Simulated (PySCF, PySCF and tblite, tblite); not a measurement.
# C7H14O: conformers and averaged spectra, part 2 of 2

PySCF and tblite. Atoms count from 0. The steps go on from the part before.

### Step 7. The ensemble: properties at B97-2/pcSseg-1 in chloroform

What the job is given:

```
{"job": {"study": "conf", "smiles": "COC1CCCCC1", "search": {"seed": 4230, "n_embed": 90, "ff_keep": 18, "window": 3.0, "nmax": 8, "temps": [150, 200, 250, 298.15, 400], "t_ref": 298.15, "order": 0.0005}, "level": {"nmr": {"xc": "B97-2", "basis": "pcSseg-1", "solvent": "chloroform"}, "sp": {"xc": "B3LYP", "basis": "def2-SVP", "solvent": "chloroform"}}, "kind": "conf"}, "charge": 0, "multiplicity": 1}
C      3.027201     0.412556     0.008142
O      1.853371     0.692589    -0.706399
C      0.647062     0.414358    -0.014595
C      0.331345    -1.084864     0.047834
C     -1.020314    -1.321645     0.714734
C     -2.128361    -0.584079    -0.029880
C     -1.819819     0.908486    -0.090202
C     -0.469646     1.149249    -0.756011
H      3.849839     0.798931    -0.591463
H      3.025647     0.911268     0.986246
H      3.173745    -0.662720     0.162452
H      0.723108     0.807332     1.014789
H      0.319331    -1.476485    -0.971493
H      1.111527    -1.609695     0.603227
H     -0.980683    -0.966340     1.747514
H     -1.234049    -2.392257     0.738106
H     -3.085132    -0.747299     0.470577
H     -2.208040    -0.978977    -1.044923
H     -1.802327     1.315713     0.923646
H     -2.600276     1.430115    -0.647279
H     -0.487155     0.788435    -1.785476
H     -0.236785     2.214717    -0.780394
```

The log of the run:

```text
conformer  sym    E(xTB)   E(DFT)   G(298.15 K)  weight  dipole/D
    1     C1      0.000    0.000    0.000   0.5827    1.463
    2     C1      0.615    0.098    0.198   0.4173    1.367

mean shielding (ppm) by class
class atoms           150 K      200 K      250 K   298.15 K      400 K
  0 C  0            128.567    128.563     128.56    128.559    128.558
  1 O  1             294.68    295.047    295.245    295.359    295.487
  2 C  2              104.7    104.824    104.891    104.929    104.972
  3 C  3,7          151.818    151.871      151.9    151.916    151.935
  4 C  4,6          159.129    159.224    159.275    159.304    159.338
  5 C  5            156.292    156.273    156.263    156.257    156.251
  6 H  8,9,10        28.211     28.212     28.212     28.212     28.212
  7 H  11            28.606     28.595     28.588     28.585     28.581
  8 H  12,20         30.411     30.388     30.375     30.368      30.36
  9 H  13,21         30.008     30.029      30.04     30.046     30.054
 10 H  14,18         30.504       30.5     30.497     30.496     30.494
 11 H  15,19         30.037      30.04     30.041     30.042     30.043
 12 H  16            30.334     30.345     30.351     30.354     30.358
 13 H  17            30.482     30.468      30.46     30.456     30.451
```

Run time: 95 s. Hardware: 1 thread of Arm Neoverse V2, shared host. This counts the runs that the step sums up.

The search (ETKDG and KDG, MMFF94s, GFN2-xTB) embedded 90 structures, kept 7 distinct ones after the force field and 5 after xTB; 2 were carried on (window 3.0 kcal/mol at the search's own energies). Energies: B3LYP/def2-SVP in chloroform with D3(BJ).

Conformer by conformer (298 K):

```
no.  group  mirror pair  ΔE xTB  ΔE DFT    ΔG  weight (%)  μ (D)  C0–O1–C2–C3 (°)     A, B, C (GHz)
  1     C1          yes    0.00    0.00  0.00        58.3   1.46              -76  4.02, 1.36, 1.10
  2     C1          yes    0.61    0.10  0.20        41.7   1.37             -164  3.30, 1.62, 1.37
```

Energies in kcal/mol. ΔG holds xTB vibrations and rotation, symmetry numbers and mirror pairs.

Weights (%) by temperature:

```
no.  150 K  200 K  250 K  298 K  400 K
  1   62.7   60.3   59.0   58.3   57.4
  2   37.3   39.7   41.0   41.7   42.6
```

How the weights hang on the way they are made:

```
                                  scheme    1   2  mean μ (D)
                         DFT free energy   58  42        1.42
            DFT energy, symmetry counted   54  46        1.42
                        DFT energy alone   54  46        1.42
            xTB energy, symmetry counted   74  26        1.44
                         xTB free energy   77  23        1.44
                   lowest conformer only  100   0        1.46
                           equal weights   50  50        1.42
conformers found from three starts alone  100   0        1.46
```

Shifts against references run at the same level ($^{13}$C TMS 186.8, $^{1}$H TMS 31.80 ppm of shielding), by class of atoms, at 298 K:

```
      atoms                              environment      no. 1      no. 2    average
         C2                       sp3 CH bonded to O       84.0       78.9       81.9
         C0                methyl carbon bonded to O       58.2       58.4       58.3
     C3, C7                        sp3 CH2 in a ring       35.8       33.6       34.9
         C5                        sp3 CH2 in a ring       30.3       31.0       30.6
     C4, C6                        sp3 CH2 in a ring       29.2       25.2       27.5
H8, H9, H10  hydrogen on a methyl carbon bonded to O       3.60       3.58       3.59
        H11        hydrogen on an sp3 CH bonded to O       3.02       3.49       3.22
   H15, H19         hydrogen on an sp3 CH2 in a ring       1.81       1.70       1.76
   H13, H21         hydrogen on an sp3 CH2 in a ring       2.11       1.26       1.76
        H16         hydrogen on an sp3 CH2 in a ring       1.63       1.19       1.45
   H12, H20         hydrogen on an sp3 CH2 in a ring       1.03       2.00       1.44
        H17         hydrogen on an sp3 CH2 in a ring       1.10       1.69       1.35
   H14, H18         hydrogen on an sp3 CH2 in a ring       1.23       1.42       1.31
         O1                             ether oxygen  289.0 (σ)  304.2 (σ)  295.4 (σ)
```

Effective distances for nuclear Overhauser effects, ⟨r⁻⁶⟩^(−1/6) over all pairs of two classes (Å): H16···H17 1.77; H12···H13 1.98; H14···H15 1.98; H11···H13 2.46; H14···H16 2.48; H15···H17 2.48; H15···H16 2.64; H8···H11 2.65.

### Step 8. Shieldings, conformer 1: wB97X-D/pcSseg-1 in cyclohexane

What the job is given:

```
{"job": {"xc": "wB97X-D", "basis": "pcSseg-1", "solvent": "cyclohexane", "kind": "nmr", "pop": false}, "charge": 0, "multiplicity": 1}
C      3.027201     0.412556     0.008142
O      1.853371     0.692589    -0.706399
C      0.647062     0.414358    -0.014595
C      0.331345    -1.084864     0.047834
C     -1.020314    -1.321645     0.714734
C     -2.128361    -0.584079    -0.029880
C     -1.819819     0.908486    -0.090202
C     -0.469646     1.149249    -0.756011
H      3.849839     0.798931    -0.591463
H      3.025647     0.911268     0.986246
H      3.173745    -0.662720     0.162452
H      0.723108     0.807332     1.014789
H      0.319331    -1.476485    -0.971493
H      1.111527    -1.609695     0.603227
H     -0.980683    -0.966340     1.747514
H     -1.234049    -2.392257     0.738106
H     -3.085132    -0.747299     0.470577
H     -2.208040    -0.978977    -1.044923
H     -1.802327     1.315713     0.923646
H     -2.600276     1.430115    -0.647279
H     -0.487155     0.788435    -1.785476
H     -0.236785     2.214717    -0.780394
```

The log of the run:

```text
coarse grid: 17368 points
cycle   1  E = -350.1090351138  dE =  1.277e+00  |g| = 5.928e-01  |ddm| = 3.958e+00
cycle   2  E = -350.1093513732  dE = -3.163e-04  |g| = 6.444e-01  |ddm| = 9.192e-01
cycle   3  E = -350.1783772208  dE = -6.903e-02  |g| = 5.469e-02  |ddm| = 4.828e-01
cycle   4  E = -350.1788807410  dE = -5.035e-04  |g| = 2.617e-02  |ddm| = 5.545e-02
cycle   5  E = -350.1790396470  dE = -1.589e-04  |g| = 4.211e-03  |ddm| = 2.416e-02
cycle   6  E = -350.1790441691  dE = -4.522e-06  |g| = 6.145e-04  |ddm| = 4.798e-03
final grid: 164872 points
cycle   7  E = -350.2415724924  dE = -3.218e-04  |g| = 4.216e-03  |ddm| = 5.411e-02
cycle   8  E = -350.2415773570  dE = -4.865e-06  |g| = 2.017e-03  |ddm| = 9.363e-03
cycle   9  E = -350.2415779171  dE = -5.601e-07  |g| = 1.313e-03  |ddm| = 2.792e-03
cycle  10  E = -350.2415782326  dE = -3.155e-07  |g| = 1.915e-04  |ddm| = 1.232e-03
cycle  11  E = -350.2415782411  dE = -8.493e-09  |g| = 6.127e-05  |ddm| = 2.836e-04
cycle  12  E = -350.2415782423  dE = -1.174e-09  |g| = 1.239e-05  |ddm| = 1.158e-04
cycle  13  E = -350.2415782424  dE = -6.628e-11  |g| = 1.904e-06  |ddm| = 3.321e-05
converged SCF energy = -350.2415782424

GIAO shielding tensors (ppm)
atom      isotropic    diamagn.    paramagn.     s11        s22        s33       span
  0 C      128.761     243.250    -114.489     93.239    110.232    182.812     89.573
  1 O      294.415     397.963    -103.548    261.021    278.250    343.974     82.954
  2 C      103.167     247.112    -143.945     76.450     83.441    149.610     73.160
  3 C      154.190     249.908     -95.717    137.783    158.155    166.633     28.849
  4 C      159.519     247.773     -88.254    155.204    156.106    167.246     12.042
  5 C      158.059     247.528     -89.468    154.387    157.646    162.145      7.758
  6 C      158.855     247.737     -88.882    154.828    155.882    165.855     11.027
  7 C      149.644     246.691     -97.046    141.140    147.467    160.326     19.186
  8 H       27.978      27.638       0.341     23.755     25.412     34.767     11.012
  9 H       28.699      29.248      -0.550     24.991     26.074     35.031     10.040
 10 H       28.081      29.661      -1.580     23.419     26.512     34.312     10.893
 11 H       28.915      34.108      -5.193     26.019     30.135     30.590      4.571
 12 H       30.953      32.726      -1.773     27.541     29.644     35.676      8.135
 13 H       29.560      32.623      -3.063     24.074     29.702     34.903     10.829
 14 H       30.751      31.589      -0.838     26.908     28.847     36.498      9.590
 15 H       30.061      29.800       0.261     24.757     28.078     37.347     12.590
 16 H       30.229      28.919       1.309     25.392     27.906     37.389     11.997
 17 H       30.771      30.645       0.127     27.350     28.363     36.601      9.251
 18 H       30.641      31.134      -0.494     26.972     28.634     36.317      9.345
 19 H       30.090      29.228       0.862     24.881     27.942     37.448     12.567
 20 H       30.624      31.945      -1.320     27.284     29.580     35.009      7.725
 21 H       29.939      31.140      -1.201     25.264     28.892     35.661     10.396
```

Wall time 37 s (1 thread of Arm Neoverse V2, shared host); peak memory 1.2 GiB.

In short: HOMO -9.03 eV, LUMO 3.37 eV; dipole 1.46 D.

### Step 9. Single-point energy, conformer 1: CAM-B3LYP/def2-SVP in cyclohexane

Changed since step 8:

```diff
@@ -1,2 +1,2 @@
-{"job": {"xc": "wB97X-D", "basis": "pcSseg-1", "solvent": "cyclohexane", "kind": "nmr", "pop": false}, "charge": 0, "multiplicity": 1}
+{"job": {"xc": "CAM-B3LYP", "basis": "def2-SVP", "solvent": "cyclohexane", "kind": "sp"}, "charge": 0, "multiplicity": 1}
 C      3.027201     0.412556     0.008142
```

The log of the run:

```text
coarse grid: 17368 points
cycle   1  E = -349.7975303450  dE =  1.141e+00  |g| = 5.833e-01  |ddm| = 4.656e+00
cycle   2  E = -349.7888716649  dE =  8.659e-03  |g| = 6.643e-01  |ddm| = 1.464e+00
cycle   3  E = -349.8691658157  dE = -8.029e-02  |g| = 5.907e-02  |ddm| = 8.189e-01
cycle   4  E = -349.8696892445  dE = -5.234e-04  |g| = 3.065e-02  |ddm| = 7.368e-02
cycle   5  E = -349.8699143053  dE = -2.251e-04  |g| = 4.448e-03  |ddm| = 3.536e-02
cycle   6  E = -349.8699190138  dE = -4.708e-06  |g| = 6.628e-04  |ddm| = 5.982e-03
final grid: 164872 points
cycle   7  E = -349.9485816549  dE = -5.114e-05  |g| = 4.398e-03  |ddm| = 3.480e-02
cycle   8  E = -349.9485817658  dE = -1.108e-07  |g| = 4.640e-03  |ddm| = 9.527e-03
cycle   9  E = -349.9485865236  dE = -4.758e-06  |g| = 4.813e-04  |ddm| = 4.441e-03
cycle  10  E = -349.9485865602  dE = -3.658e-08  |g| = 2.406e-04  |ddm| = 8.180e-04
cycle  11  E = -349.9485865717  dE = -1.145e-08  |g| = 3.277e-05  |ddm| = 3.000e-04
cycle  12  E = -349.9485865719  dE = -2.485e-10  |g| = 8.777e-06  |ddm| = 4.475e-05
converged SCF energy = -349.9485865719
```

Wall time 15 s (1 thread of Arm Neoverse V2, shared host); peak memory 0.87 GiB.

This run: HOMO -8.42 eV, LUMO 2.73 eV; dipole 1.36 D.

### Step 10. Shieldings, conformer 2: wB97X-D/pcSseg-1 in cyclohexane

What the job is given:

```
{"job": {"xc": "wB97X-D", "basis": "pcSseg-1", "solvent": "cyclohexane", "kind": "nmr", "pop": false}, "charge": 0, "multiplicity": 1}
C     -2.487122     0.014979    -1.176709
O     -1.338582     0.637282    -0.670817
C     -0.842287     0.091930     0.539761
C      0.128714     1.115218     1.134301
C      1.360935     1.271488     0.248429
C      2.063648    -0.069131     0.062573
C      1.099580    -1.080508    -0.548125
C     -0.125544    -1.251480     0.344406
H     -2.821239     0.624888    -2.014778
H     -2.288664    -1.002278    -1.534353
H     -3.282504    -0.028504    -0.420906
H     -1.688628    -0.053550     1.235737
H     -0.383946     2.073513     1.227674
H      0.422586     0.780037     2.131048
H      2.043917     1.997159     0.694888
H      1.043058     1.651169    -0.723219
H      2.414075    -0.437056     1.030529
H      2.934103     0.053329    -0.585288
H      1.595864    -2.043926    -0.684749
H      0.775884    -0.720413    -1.526456
H     -0.810099    -1.982267    -0.090976
H      0.175839    -1.622494     1.326180
```

The log of the run:

```text
coarse grid: 17368 points
cycle   1  E = -350.1035114765  dE =  1.290e+00  |g| = 5.977e-01  |ddm| = 3.952e+00
cycle   2  E = -350.1001153184  dE =  3.396e-03  |g| = 6.640e-01  |ddm| = 8.831e-01
cycle   3  E = -350.1744463992  dE = -7.433e-02  |g| = 5.151e-02  |ddm| = 4.742e-01
cycle   4  E = -350.1748978239  dE = -4.514e-04  |g| = 2.427e-02  |ddm| = 5.162e-02
cycle   5  E = -350.1750309002  dE = -1.331e-04  |g| = 4.409e-03  |ddm| = 2.234e-02
cycle   6  E = -350.1750357102  dE = -4.810e-06  |g| = 7.162e-04  |ddm| = 4.993e-03
final grid: 164872 points
cycle   7  E = -350.2411712817  dE = -2.462e-04  |g| = 5.681e-03  |ddm| = 5.440e-02
cycle   8  E = -350.2411755112  dE = -4.229e-06  |g| = 5.197e-03  |ddm| = 1.163e-02
cycle   9  E = -350.2411806655  dE = -5.154e-06  |g| = 7.593e-04  |ddm| = 3.611e-03
cycle  10  E = -350.2411807745  dE = -1.090e-07  |g| = 4.534e-04  |ddm| = 1.304e-03
cycle  11  E = -350.2411808172  dE = -4.268e-08  |g| = 6.064e-05  |ddm| = 4.502e-04
cycle  12  E = -350.2411808183  dE = -1.145e-09  |g| = 1.964e-05  |ddm| = 1.231e-04
cycle  13  E = -350.2411808184  dE = -1.179e-10  |g| = 5.639e-06  |ddm| = 3.766e-05
converged SCF energy = -350.2411808184

GIAO shielding tensors (ppm)
atom      isotropic    diamagn.    paramagn.     s11        s22        s33       span
  0 C      128.693     242.909    -114.215     93.534    109.080    183.467     89.933
  1 O      309.860     400.208     -90.348    282.112    308.152    339.317     57.205
  2 C      108.865     246.056    -137.191     83.877     88.590    154.129     70.252
  3 C      150.589     247.050     -96.461    139.177    151.507    161.083     21.906
  4 C      162.969     246.585     -83.616    155.430    161.406    172.070     16.640
  5 C      157.361     247.612     -90.251    153.548    156.848    161.685      8.136
  6 C      163.816     246.809     -82.993    155.391    161.862    174.196     18.805
  7 C      157.686     249.540     -91.854    143.841    159.907    169.309     25.468
  8 H       27.927      28.354      -0.427     23.652     25.262     34.867     11.215
  9 H       28.183      30.064      -1.881     23.471     26.567     34.512     11.041
 10 H       28.729      28.770      -0.041     24.720     25.988     35.479     10.758
 11 H       28.422      32.765      -4.343     25.520     27.296     32.450      6.931
 12 H       30.009      30.697      -0.687     25.719     28.137     36.173     10.454
 13 H       30.539      31.358      -0.819     27.239     28.158     36.221      8.982
 14 H       30.443      29.281       1.162     25.212     28.148     37.968     12.756
 15 H       30.072      31.175      -1.103     26.406     29.134     34.676      8.270
 16 H       30.724      30.605       0.120     27.072     28.550     36.551      9.478
 17 H       30.165      29.277       0.887     25.420     27.769     37.306     11.886
 18 H       30.448      29.968       0.480     25.101     28.318     37.926     12.825
 19 H       30.193      31.708      -1.515     26.405     29.389     34.784      8.379
 20 H       29.700      32.263      -2.564     25.200     28.709     35.191      9.991
 21 H       30.842      32.404      -1.562     27.609     28.214     36.702      9.093
```

It took 38 s on 1 thread of Arm Neoverse V2, shared host; peak memory 1.2 GiB.

This run: HOMO -9.08 eV, LUMO 3.27 eV; dipole 1.34 D.

### Step 11. Single-point energy, conformer 2: CAM-B3LYP/def2-SVP in cyclohexane

Changed since step 10:

```diff
@@ -1,2 +1,2 @@
-{"job": {"xc": "wB97X-D", "basis": "pcSseg-1", "solvent": "cyclohexane", "kind": "nmr", "pop": false}, "charge": 0, "multiplicity": 1}
+{"job": {"xc": "CAM-B3LYP", "basis": "def2-SVP", "solvent": "cyclohexane", "kind": "sp"}, "charge": 0, "multiplicity": 1}
 C     -2.487122     0.014979    -1.176709
```

The log of the run:

```text
coarse grid: 17368 points
cycle   1  E = -349.7960148832  dE =  1.150e+00  |g| = 5.869e-01  |ddm| = 4.636e+00
cycle   2  E = -349.7828479810  dE =  1.317e-02  |g| = 6.826e-01  |ddm| = 1.206e+00
cycle   3  E = -349.8689491960  dE = -8.610e-02  |g| = 5.721e-02  |ddm| = 6.693e-01
cycle   4  E = -349.8694454222  dE = -4.962e-04  |g| = 2.867e-02  |ddm| = 6.933e-02
cycle   5  E = -349.8696381572  dE = -1.927e-04  |g| = 4.849e-03  |ddm| = 3.287e-02
cycle   6  E = -349.8696436162  dE = -5.459e-06  |g| = 7.842e-04  |ddm| = 6.694e-03
final grid: 164872 points
cycle   7  E = -349.9484281813  dE = -5.413e-05  |g| = 4.509e-03  |ddm| = 3.556e-02
cycle   8  E = -349.9484287941  dE = -6.128e-07  |g| = 4.465e-03  |ddm| = 1.014e-02
cycle   9  E = -349.9484334789  dE = -4.685e-06  |g| = 3.920e-04  |ddm| = 4.262e-03
cycle  10  E = -349.9484334997  dE = -2.083e-08  |g| = 2.530e-04  |ddm| = 7.071e-04
cycle  11  E = -349.9484335120  dE = -1.227e-08  |g| = 4.079e-05  |ddm| = 2.698e-04
cycle  12  E = -349.9484335124  dE = -3.464e-10  |g| = 1.022e-05  |ddm| = 5.359e-05
converged SCF energy = -349.9484335124
```

It took 14 s on 1 thread of Arm Neoverse V2, shared host; peak memory 0.87 GiB.

This run: HOMO -8.49 eV, LUMO 2.62 eV; dipole 1.27 D.

### Step 12. Boltzmann average: properties at wB97X-D/pcSseg-1 in cyclohexane

What the job is given:

```
{"job": {"study": "conf", "smiles": "COC1CCCCC1", "search": {"seed": 4230, "n_embed": 90, "ff_keep": 18, "window": 3.0, "nmax": 8, "temps": [150, 200, 250, 298.15, 400], "t_ref": 298.15, "order": 0.0005}, "level": {"nmr": {"xc": "wB97X-D", "basis": "pcSseg-1", "solvent": "cyclohexane"}, "sp": {"xc": "CAM-B3LYP", "basis": "def2-SVP", "solvent": "cyclohexane"}, "change": "wB97X-D/pcSseg-1; solvent cyclohexane; energies CAM-B3LYP/def2-SVP", "top": 4}, "kind": "conf"}, "charge": 0, "multiplicity": 1}
C     -2.487122     0.014979    -1.176709
O     -1.338582     0.637282    -0.670817
C     -0.842287     0.091930     0.539761
C      0.128714     1.115218     1.134301
C      1.360935     1.271488     0.248429
C      2.063648    -0.069131     0.062573
C      1.099580    -1.080508    -0.548125
C     -0.125544    -1.251480     0.344406
H     -2.821239     0.624888    -2.014778
H     -2.288664    -1.002278    -1.534353
H     -3.282504    -0.028504    -0.420906
H     -1.688628    -0.053550     1.235737
H     -0.383946     2.073513     1.227674
H      0.422586     0.780037     2.131048
H      2.043917     1.997159     0.694888
H      1.043058     1.651169    -0.723219
H      2.414075    -0.437056     1.030529
H      2.934103     0.053329    -0.585288
H      1.595864    -2.043926    -0.684749
H      0.775884    -0.720413    -1.526456
H     -0.810099    -1.982267    -0.090976
H      0.175839    -1.622494     1.326180
```

The log of the run:

```text
conformer  sym    E(xTB)   E(DFT)   G(298.15 K)  weight  dipole/D
    1     C1      0.000    0.181    0.081   0.4658    1.363
    2     C1      0.615    0.000    0.000   0.5342    1.269

mean shielding (ppm) by class
class atoms           150 K      200 K      250 K   298.15 K      400 K
  0 C  0             128.72    128.723    128.724    128.725    128.726
  1 O  1            303.719    303.224    302.895    302.666    302.337
  2 C  2              106.6    106.417    106.296    106.211     106.09
  3 C  3,7          153.255    153.184    153.136    153.103    153.056
  4 C  4,6           161.72    161.585    161.496    161.434    161.344
  5 C  5            157.638    157.661    157.676    157.686    157.701
  6 H  8,9,10        28.269     28.268     28.267     28.267     28.266
  7 H  11            28.618     28.634     28.644     28.652     28.662
  8 H  12,20         30.226     30.256     30.276      30.29      30.31
  9 H  13,21         30.316     30.286     30.266     30.252     30.232
 10 H  14,18         30.545     30.553     30.558     30.562     30.567
 11 H  15,19          30.11     30.108     30.107     30.106     30.105
 12 H  16            30.527     30.511     30.501     30.493     30.483
 13 H  17            30.406     30.425     30.438     30.447      30.46
```

Wall time 1.7 min (1 thread of Arm Neoverse V2, shared host). This counts the runs that the step sums up.

Against the first level, at 298 K (shieldings, ppm; largest changes first):

```
   atoms  B97-2/pcSseg-1 in chloroform  wB97X-D/pcSseg-1 in cyclohexane  change
      O1                         295.4                            302.7    +7.3
  C4, C6                         159.3                            161.4    +2.1
      C5                         156.3                            157.7    +1.4
      C2                         104.9                            106.2    +1.3
  C3, C7                         151.9                            153.1    +1.2
H13, H21                         30.05                            30.25   +0.21
      C0                         128.6                            128.7    +0.2
     H16                         30.35                            30.49   +0.14
H12, H20                         30.37                            30.29   -0.08
     H11                         28.59                            28.65   +0.07
```

Weights: from B3LYP/def2-SVP in chloroform energies 1: 58 %, 2: 42 %; from CAM-B3LYP/def2-SVP in cyclohexane energies 1: 47 %, 2: 53 % (with a dispersion term where the level has one and the same thermal terms, so they don't follow from the SCF energies alone). Times: 95 s and 1.7 min.

### Step 13. Results

What follows sums up all 2 parts.

| quantity | value |
| --- | --- |
| conformers | 2; the first in weight is no. 1 (C1), 58 % at 298 K |
| root-mean-square dipole | 1.42 D |
| averaged $^{13}$C shifts (B97-2/pcSseg-1 in chloroform) | 81.9, 58.3, 34.9, 30.6, 27.5 ppm |
| averaged $^{1}$H shifts (B97-2/pcSseg-1 in chloroform) | 3.59, 3.22, 1.76, 1.76, 1.45, 1.44, 1.35, 1.31 ppm |

At 298 K conformer 1 holds 58 % of the ensemble (63 % at 150 K, 57 % at 400 K). Among conformers over 5 %, H12, H20 differ by 0.97 ppm, while the average moves by 0.05 ppm from 150 to 400 K. Going from B97-2/pcSseg-1 in chloroform to wB97X-D/pcSseg-1 in cyclohexane moves O1 most, by 7.3 ppm of raw shielding; the energies behind the two averages rank different conformers first.
